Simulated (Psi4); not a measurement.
# HfN4H8 (SMILES N[Hf](N)(N)N) at wB97X-V/def2-SVP (core potential)

Aim: the vertical ionisation energy of HfN4H8 at wB97X-V/def2-SVP (core potential), from 2 runs. The job is set up through a Python script.

The calculation is run with Psi4 1.11.

## (1) The structure to begin with

HfN4H8: 13 atoms, total charge 0, spin state singlet. As SMILES, `N[Hf](N)(N)N`. Geometry: relaxed at PBE0-D4/def2-TZVP. This is one conformer, not always the lowest.

Bond lengths: N1–Hf2 2.048 Å, Hf2–N3 2.048 Å, Hf2–N4 2.048 Å, Hf2–N5 2.048 Å, N1–H6 1.010 Å, N1–H7 1.011 Å, N3–H8 1.011 Å, N3–H9 1.010 Å, N4–H10 1.010 Å, N4–H11 1.011 Å, N5–H12 1.010 Å, N5–H13 1.011 Å. Some angles: N1–Hf2–N3 108.5°, N1–Hf2–N4 109.9°, N1–Hf2–N5 109.9°, N3–Hf2–N4 110.0°, N3–Hf2–N5 110.0°, N4–Hf2–N5 108.5°, Hf2–N1–H6 127.0°, Hf2–N1–H7 124.3°, Hf2–N3–H8 124.3°, Hf2–N3–H9 127.0°.

## (2) A single-point energy at wB97X-V/def2-SVP (core potential)

Contents of calc.py:

```python
import psi4

psi4.set_memory('2200 MB')
psi4.set_num_threads(1)
psi4.core.set_output_file('output.dat', False)

geom = psi4.geometry("""
0 1
N     -1.892290     0.539860    -0.567300
Hf     0.000170    -0.000190     0.000180
N     -0.092830    -1.827950     0.920030
N      1.218200    -0.104950    -1.643110
N      0.766900     1.394050     1.289870
H     -2.332080     1.439560    -0.439190
H     -2.571790    -0.096310    -0.961490
H     -0.819050    -2.103730     1.566890
H      0.512350    -2.620290     0.761180
H      0.933270    -0.115740    -2.611560
H      2.228090    -0.081500    -1.605960
H      0.882860     1.300200     2.288380
H      1.166170     2.276990     1.002090
symmetry c1
no_reorient
no_com
""")

options = {'basis': 'def2-SVP', 'reference': 'rks', 'puream': True, 'e_convergence': 1e-09, 'd_convergence': 1e-08, 'scf_type': 'pk', 'dft_radial_points': 99, 'dft_spherical_points': 590}
psi4.set_options(options)

e_tot = psi4.energy('WB97X-V', molecule=geom)
print('E =', round(e_tot, 9))
for k, v in sorted(psi4.core.scalar_variables().items()):
    print(f'{k:45s} {v:18.10f}')
```

Started as:

```sh
$ python calc.py
```

output.dat:

```text
[...]
    !!!  WARNING: ECP capability is in beta. Please check occupations closely.  !!!
[...]
  Running in c1 symmetry.
[...]
  Nuclear repulsion =  208.064739135954824
[...]
  Multiplicity = 1
[...]
  Nalpha       = 24
  Nbeta        = 24
[...]
    Number of basis functions: 128
[...]
   @RKS iter   1:  -271.04830797697957   -8.41153e-01   9.52308e-03 DIIS/ADIIS
[...]
   @RKS iter  12:  -271.72297325906629   -4.20641e-12   3.31843e-09 DIIS
[...]
    Orbital Energies [Eh]
    ---------------------
    Doubly Occupied:
       1A    -14.367663     2A    -14.367601     3A    -14.367579
       4A    -14.367561     5A     -2.564462     6A     -1.403115
       7A     -1.403050     8A     -1.403044     9A     -0.918076
      10A     -0.906105    11A     -0.906097    12A     -0.905809
      13A     -0.563493    14A     -0.560394    15A     -0.556649
      16A     -0.556636    17A     -0.480358    18A     -0.449084
      19A     -0.448397    20A     -0.448370    21A     -0.359777
      22A     -0.343129    23A     -0.330848    24A     -0.330795
[...]
  @RKS Final Energy:  -271.72297325906629
   => Energetics <=
    Nuclear Repulsion Energy =            208.0647391359548237
    One-Electron Energy =                -796.8775000026262205
    Two-Electron Energy =                 341.6137962385313926
    DFT Exchange-Correlation Energy =     -24.7092794212771203
    Empirical Dispersion Energy =           0.0000000000000000
    VV10 Nonlocal Energy =                  0.1852707903508345
    Total Energy =                       -271.7229732590662934
[...]
 Multipole Moments:
 ------------------------------------------------------------------------------------
     Multipole            Electronic (a.u.)      Nuclear  (a.u.)        Total (a.u.)
 ------------------------------------------------------------------------------------
 L = 1.  Multiply by 2.5417464519 to convert [e a0] to [Debye]
 Dipole X            :         -0.0026436            0.0032503            0.0006068
 Dipole Y            :         -0.0100293            0.0075022           -0.0025270
 Dipole Z            :          0.0035043           -0.0020220            0.0014823
 Magnitude           :                                                    0.0029919
[...]
```

The script printed:

```text
E = -271.722973259
CURRENT ENERGY                                   -271.7229732591
CURRENT REFERENCE ENERGY                         -271.7229732591
DD SOLVATION ENERGY                                 0.0000000000
DFT FUNCTIONAL TOTAL ENERGY                      -271.7229732591
DFT TOTAL ENERGY                                 -271.7229732591
DFT VV10 ENERGY                                     0.1852707904
DFT XC ENERGY                                     -24.7092794213
GRID ELECTRONS ALPHA                               24.0000001190
GRID ELECTRONS BETA                                24.0000001190
GRID ELECTRONS TOTAL                               48.0000002380
NUCLEAR REPULSION ENERGY                          208.0647391360
ONE-ELECTRON ENERGY                              -796.8775000026
PCM POLARIZATION ENERGY                             0.0000000000
PE ENERGY                                           0.0000000000
SCF ITERATION ENERGY                             -271.7229732591
SCF ITERATIONS                                     12.0000000000
SCF TOTAL ENERGY                                 -271.7229732591
TWO-ELECTRON ENERGY                               341.6137962385
XC GRID RADIAL POINTS                              99.0000000000
XC GRID SPHERICAL POINTS                          590.0000000000
XC GRID TOTAL POINTS                           720946.0000000000
```

It took 4.1 min on 1 thread of Intel Xeon 6975P-C (Granite Rapids), shared host; peak memory 1.2 GiB.

## (3) The doublet cation at the same level

Contents of h8hfn4.py:

```python
import psi4

psi4.set_memory('2200 MB')
psi4.set_num_threads(1)
psi4.set_output_file('psi4.out', False)

geom = psi4.geometry("""
1 2
N     -3.57590985     1.02018755    -1.07204163
Hf     0.00032125    -0.00035905     0.00034015
N     -0.17542328    -3.45432487     1.73860473
N      2.30206437    -0.19832676    -3.10502789
N      1.44923096     2.63437270     2.43750104
H     -4.40699250     2.72037414    -0.82994882
H     -4.85997875    -0.18199952    -1.81695277
H     -1.54778018    -3.97547354     2.96099297
H      0.96820118    -4.95163047     1.43842173
H      1.76362470    -0.21871690    -4.93513316
H      4.21047988    -0.15401268    -3.03482457
H      1.66836361     2.45702191     4.32441147
H      2.20374191     4.30288749     1.89367565
units bohr
symmetry c1
no_reorient
no_com
""")

options = {'basis': 'def2-SVP', 'reference': 'uks', 'puream': True, 'e_convergence': 1e-09, 'd_convergence': 1e-08, 'scf_type': 'pk', 'dft_radial_points': 99, 'dft_spherical_points': 590, 'maxiter': 100}
psi4.set_options(options)

result = psi4.energy("wb97x-v", molecule=geom)
print(f'total energy {result:.8f} hartree = {result * 27.211386:.5f} eV')
```

Started as:

```sh
$ python h8hfn4.py
```

psi4.out:

```text
[...]
    !!!  WARNING: ECP capability is in beta. Please check occupations closely.  !!!
[...]
  Running in c1 symmetry.
[...]
  Nuclear repulsion =  208.064739195197006
[...]
  Multiplicity = 2
[...]
  Nalpha       = 24
  Nbeta        = 23
[...]
    Number of basis functions: 128
[...]
   @UKS iter   1:  -270.86419395368529   -7.55775e-01   8.29991e-03 ADIIS/DIIS
[...]
   @UKS iter  27:  -271.39647864047060   -2.57501e-11   7.28727e-09 DIIS
[...]
   @S^2 Observed:                7.842886246E-01
[...]
    Orbital Energies [Eh]
    ---------------------
    Alpha Occupied:
       1A    -14.639588     2A    -14.639370     3A    -14.536298
       4A    -14.536250     5A     -2.765190     6A     -1.608470
       7A     -1.604244     8A     -1.601092     9A     -1.175202
      10A     -1.169004    11A     -1.075009    12A     -1.069278
      13A     -0.808640    14A     -0.803663    15A     -0.724767
      16A     -0.719579    17A     -0.717283    18A     -0.698076
      19A     -0.640110    20A     -0.628692    21A     -0.623120
      22A     -0.607033    23A     -0.519333    24A     -0.496362
    Alpha Virtual:
      25A     -0.095814    26A     -0.088164    27A     -0.075862
[...]
  @UKS Final Energy:  -271.39647864047060
   => Energetics <=
    Nuclear Repulsion Energy =            208.0647391951970064
    One-Electron Energy =                -786.9611182616818041
    Two-Electron Energy =                 331.8733726112898239
    DFT Exchange-Correlation Energy =     -24.5564037917158124
    Empirical Dispersion Energy =           0.0000000000000000
    VV10 Nonlocal Energy =                  0.1829316064401993
    Total Energy =                       -271.3964786404705478
  UHF NO Occupations:
  HONO-2 :   22  A 1.9997502
  HONO-1 :   23  A 1.9836574
[...]
 Multipole Moments:
 ------------------------------------------------------------------------------------
     Multipole            Electronic (a.u.)      Nuclear  (a.u.)        Total (a.u.)
 ------------------------------------------------------------------------------------
 L = 1.  Multiply by 2.5417464519 to convert [e a0] to [Debye]
 Dipole X            :         -1.1394127            0.0032503           -1.1361625
 Dipole Y            :         -0.7454026            0.0075022           -0.7379005
 Dipole Z            :          0.2043392           -0.0020220            0.2023172
 Magnitude           :                                                    1.3697790
[...]
```

Standard output:

```text
total energy -271.39647864 hartree = -7385.07434 eV
```

Run time: 9.1 min. Hardware: 1 thread of Intel Xeon 6975P-C (Granite Rapids), shared host; peak memory 1.2 GiB.

## (4) What came out

Level: wB97X-V/def2-SVP (core potential).

| quantity | value |
| --- | --- |
| singlet HfN4H8: total energy | -271.72297 Eh |
| singlet HfN4H8: dipole moment | 0.01 D |
| singlet HfN4H8: HOMO energy | -9.00 eV |
| singlet HfN4H8: LUMO energy | 2.01 eV |
| singlet HfN4H8: HOMO–LUMO gap | 11.01 eV |
| doublet cation: total energy | -271.39648 Eh |
| doublet cation: HOMO energy (highest over α and β) | -13.49 eV |
| doublet cation: LUMO energy (lowest over α and β) | -8.79 eV |
| doublet cation: ⟨S²⟩ | 0.784 |
| vertical ionisation energy (to the doublet cation) | 8.884 eV |

The vertical ionisation energy comes to 8.88 eV (857 kJ/mol). The negative HOMO energy of the first species, 9.00 eV, lies 0.12 eV above that difference.
